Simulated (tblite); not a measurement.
# GeSi2H8 (n-GeSiSiH8): GFN2-xTB

What is the electronic atomisation energy of GeSi2H8 (n-GeSiSiH8) at GFN2-xTB? 

The calculation is run with tblite 0.8.0.

9 further runs of the same task are left out: 9 set aside as unsound or not needed.

### Step 1. The molecule

The species is GeSi2H8 (11 atoms), meant as a singlet with charge 0. Geometry: optimised at GFN2-xTB.

Bond lengths: Ge1–Si2 2.342 Å, Si2–Si3 2.318 Å, Ge1–H4 1.503 Å, Ge1–H5 1.502 Å, Ge1–H6 1.502 Å, Si2–H7 1.470 Å, Si2–H8 1.470 Å, Si3–H9 1.464 Å, Si3–H10 1.466 Å, Si3–H11 1.466 Å. Some angles: Ge1–Si2–Si3 112.7°, Ge1–Si2–H7 107.2°, Ge1–Si2–H8 107.2°, Si3–Si2–H7 112.3°, Si3–Si2–H8 112.2°, Si2–Ge1–H4 114.8°, Si2–Ge1–H5 115.2°, Si2–Ge1–H6 117.3°, Si2–Si3–H9 112.1°, Si2–Si3–H10 111.9°.

### Step 2. Vibrational wavenumbers at GFN2-xTB

The input, geom.xyz:

```xyz
11
start geometry
Ge     1.817696    -0.635845     0.199437
Si     0.016133     0.404445    -0.875442
Si    -1.917768     0.384891     0.402162
H      1.526245    -2.010297     0.732550
H      2.334002     0.077479     1.416763
H      3.066474    -0.856292    -0.606040
H      0.442873     1.767977    -1.219409
H     -0.165899    -0.267516    -2.169687
H     -3.072522     0.899227    -0.336891
H     -1.784264     1.204672     1.609889
H     -2.262969    -0.968732     0.846657
```

The input, run.py:

```python
# GFN2-xTB harmonic vibrations
import json
import numpy as np
from tblite.interface import Calculator
from tblite.interface import symbols_to_numbers
from ase.data import atomic_masses

symbols = list(map(str, np.loadtxt("geom.xyz", skiprows=2, usecols=0, dtype=str, ndmin=1)))
numbers = np.array(symbols_to_numbers(symbols))
positions = np.loadtxt("geom.xyz", skiprows=2, usecols=(1, 2, 3), ndmin=2) / 0.52917721

xtb = Calculator("GFN2-xTB", numbers, positions, charge=0, uhf=0)
xtb.set("verbosity", 0)
xtb.set("accuracy", 0.01)
result = xtb.singlepoint()
h = 0.005  # bohr
n = positions.size
H, D = np.zeros((n, n)), np.zeros((n, 3))
for a in range(n):
    g, d = [], []
    for sign in (1, -1):
        x = positions.ravel().copy()
        x[a] += sign * h
        xtb.update(x.reshape(-1, 3))
        y = xtb.singlepoint()
        g.append(y.get('gradient').ravel())
        d.append(y.get('dipole'))
    H[a], D[a] = (g[0] - g[1]) / (2 * h), (d[0] - d[1]) / (2 * h)
mass = np.repeat(atomic_masses[numbers], 3)
H = (H + H.T) / 2 / np.sqrt(np.outer(mass, mass))
# project out translations and rotations
com = positions - atomic_masses[numbers] @ positions / atomic_masses[numbers].sum()
T = [np.tile(v, len(numbers)) for v in np.eye(3)] + [np.cross(com, v).ravel() for v in np.eye(3)]
U, sv, _ = np.linalg.svd((np.array(T) * np.sqrt(mass)).T)
Q = U[:, (sv > 1e-3 * sv.max()).sum():]
w, V = np.linalg.eigh(Q.T @ H @ Q)
freq = np.sign(w) * np.sqrt(np.abs(w)) * 5140.487
inten = (((Q @ V).T / np.sqrt(mass)) @ D) ** 2
inten = inten.sum(axis=1) * 974.88
print(f"E = {result.get('energy'):.8f} Eh, max gradient {np.abs(result.get('gradient')).max():.2e} Eh/bohr")
print("mode   frequency/cm^-1   IR/(km/mol)")
for i, (v, s) in enumerate(zip(freq, inten), 1):
    print(f"{i:4d} {v:14.2f} {s:14.3f}")
zpe = freq[freq > 0].sum() / 2 / 219474.63
print(f"imaginary modes: {(freq < -10).sum()}, zero-point energy {zpe:.6f} Eh = {zpe * 2625.4996:.4f} kJ/mol")
out = {k: np.asarray(result.get(k)).tolist() for k in ("energy", "gradient", "charges", "dipole", "orbital-energies", "orbital-occupations")}
out.update(symbols=symbols, positions=(positions * 0.529177210903).tolist(), frequencies=freq.tolist(), intensities=inten.tolist(), zpe=zpe)
json.dump(out, open("results.json", "w"))
```

Command:

```sh
$ python run.py
```

Standard output:

```text
E = -9.44298242 Eh, max gradient 2.66e-05 Eh/bohr
mode   frequency/cm^-1   IR/(km/mol)
   1          25.60          0.103
   2          33.29          0.000
   3          85.79          2.111
   4         305.87         56.856
   5         333.71         16.344
   6         359.03         26.084
   7         363.68          1.685
   8         447.19         21.899
   9         462.66         18.367
  10         471.39          6.172
  11         579.37          1.034
  12         623.35        843.978
  13         777.44        537.497
  14         803.04        358.949
  15         811.56        115.929
  16         812.32        292.497
  17         846.84        150.021
  18         897.90        123.222
  19         898.67        136.841
  20        1916.55        250.412
  21        2007.24        522.818
  22        2009.48        448.493
  23        2181.80        302.162
  24        2185.04        145.606
  25        2231.16        425.833
  26        2232.93        336.876
  27        2244.07        312.730
imaginary modes: 0, zero-point energy 0.061390 Eh = 161.1786 kJ/mol
```

It took 0.74 s on 1 thread of Arm Neoverse N1, shared host.

### Step 3. The Ge atom: a single-point energy at GFN2-xTB

The input, calc.py:

```python
import json
import numpy as np
from tblite.interface import Calculator
from tblite.interface import symbols_to_numbers

geometry = """
Ge     0.000000     0.000000     0.000000
"""
lines = [l.split() for l in geometry.strip().splitlines()]
symbols = [l[0] for l in lines]
numbers = np.array(symbols_to_numbers(symbols))
positions = np.array([l[1:4] for l in lines], float) / 0.529177210903

xtb = Calculator("GFN2-xTB", numbers, positions, charge=0, uhf=2)
xtb.set("verbosity", 0)
xtb.set("accuracy", 0.1)
xtb.add("spin-polarization", 1.0)
result = xtb.singlepoint()

print(f"E(total): {result.get('energy') * 2625.4996:.8f} kJ/mol")
eps = np.atleast_2d(result.get("orbital-energies")) * 27.211386
occ = np.atleast_2d(result.get("orbital-occupations"))
filled = occ.sum(axis=0) if eps.shape[0] == 1 else occ[0]
homo = np.nonzero(filled > 0.5)[0].max()
print(f"HOMO {eps[0, homo]:.4f} eV")
if homo + 1 < eps.shape[1]:
    print(f"LUMO {eps[0, homo + 1]:.4f} eV, gap {eps[0, homo + 1] - eps[0, homo]:.4f} eV")
mu = result.get("dipole") * 2.541746
print(f"Dipole moment: {np.linalg.norm(mu):.4f} D, components " + " ".join(f"{c:.4f}" for c in mu))
q = result.get("charges")
print("Charges:", " ".join(f"{s}{i + 1}={c:+.4f}" for i, (s, c) in enumerate(zip(symbols, q))))
out = {k: np.asarray(result.get(k)).tolist() for k in ("energy", "gradient", "charges", "dipole", "orbital-energies", "orbital-occupations")}
out.update(symbols=symbols, positions=(positions * 0.529177210903).tolist())
json.dump(out, open("results.json", "w"))
```

Run the same way, it converges to -1.83519 Eh (log not shown).

### Step 4. The H atom: the energy at GFN2-xTB

The input, script.py:

```python
import json
import numpy as np
from tblite.interface import Calculator

symbols = ["H"]
numbers = np.array([1])
positions = np.array([  # bohr
    [0.000000, 0.000000, 0.000000],
])

tb = Calculator("GFN2-xTB", numbers, positions, charge=0, uhf=1)
tb.set("verbosity", 0)
tb.set("accuracy", 0.1)
tb.add("spin-polarization", 1.0)
sp = tb.singlepoint()

print(f"Total energy: {sp.get('energy') * 27.211386:.8f} eV")
eps = np.atleast_2d(sp.get("orbital-energies")) * 27.211386
occ = np.atleast_2d(sp.get("orbital-occupations"))
filled = occ.sum(axis=0) if eps.shape[0] == 1 else occ[0]
homo = np.nonzero(filled > 0.5)[0].max()
print("  MO   occupation   energy/eV")
for i in range(max(0, homo - 4), min(eps.shape[1], homo + 5)):
    print(f"{i + 1:4d} {filled[i]:10.4f} {eps[0, i]:12.4f}")
mu = sp.get("dipole") * 2.541746
print(f"dipole: {np.linalg.norm(mu):.4f} D, components " + " ".join(f"{c:.4f}" for c in mu))
q = sp.get("charges")
print("Charges:", " ".join(f"{s}{i + 1}={c:+.4f}" for i, (s, c) in enumerate(zip(symbols, q))))
out = {k: np.asarray(sp.get(k)).tolist() for k in ("energy", "gradient", "charges", "dipole", "orbital-energies", "orbital-occupations")}
out.update(symbols=symbols, positions=(positions * 0.529177210903).tolist())
json.dump(out, open("results.json", "w"))
```

Run the same way, it converges to -0.42930 Eh (log not shown).

### Step 5. The Si atom: the energy at GFN2-xTB

The input, job.py:

```python
import json
import numpy as np
from ase import Atoms
from tblite.ase import TBLite
from ase.units import Debye

mol = Atoms(
    symbols=["Si"],
    positions=[
        [0.000000, 0.000000, 0.000000],
    ],
)
start = mol.get_positions()

mol.calc = TBLite(
    method="GFN2-xTB",
    multiplicity=3,
    accuracy=0.1,
    spin_polarization=1.0,
    verbosity=0,
)
print(f"Energy: {mol.get_potential_energy():.6f} eV")
print(f"Dipole: {np.linalg.norm(mol.get_dipole_moment()) / Debye:.4f} D")
print("Charges:", np.round(mol.get_charges(), 4))
json.dump(dict(energy=mol.get_potential_energy(), forces=mol.get_forces().tolist(), dipole=mol.get_dipole_moment().tolist(), charges=mol.get_charges().tolist(),
               symbols=mol.get_chemical_symbols(), start=start.tolist(), final=mol.positions.tolist()), open("results.json", "w"))
```

Run the same way, it converges to -1.59836 Eh (log not shown).

### Step 6. Outcome

Level: GFN2-xTB.

```
                                      quantity         value
                        molecule: total energy   -9.44298 Eh
                       molecule: dipole moment        1.51 D
                         molecule: HOMO energy     -10.09 eV
                         molecule: LUMO energy      -5.91 eV
                       molecule: HOMO–LUMO gap       4.18 eV
            molecule: largest force on an atom    0.002 eV/Å
          molecule: lowest harmonic wavenumber       26 cm⁻¹
         molecule: highest harmonic wavenumber     2244 cm⁻¹
                   molecule: zero-point energy  161.2 kJ/mol
                         Ge atom: total energy   -1.83519 Eh
                        Ge atom: dipole moment        0.00 D
Ge atom: HOMO energy (as the program lists it)      -6.84 eV
Ge atom: LUMO energy (as the program lists it)       0.39 eV
             Ge atom: largest force on an atom    0.000 eV/Å
                          H atom: total energy   -0.42930 Eh
                         H atom: dipole moment        0.00 D
 H atom: HOMO energy (as the program lists it)     -12.66 eV
              H atom: largest force on an atom    0.000 eV/Å
                         Si atom: total energy   -1.59836 Eh
                        Si atom: dipole moment        0.00 D
             Si atom: largest force on an atom    0.000 eV/Å
                 electronic atomisation energy     26.578 eV
```

**Reading.** Taking the molecule apart into free atoms costs 26.58 eV (613 kcal/mol), before zero-point energy and without spin-orbit coupling. Tight-binding and semi-empirical models aren't fitted to free atoms, so this value can be far from the true one. All 27 modes (molecule) are real, though the softest (26 cm⁻¹) is within numerical noise.
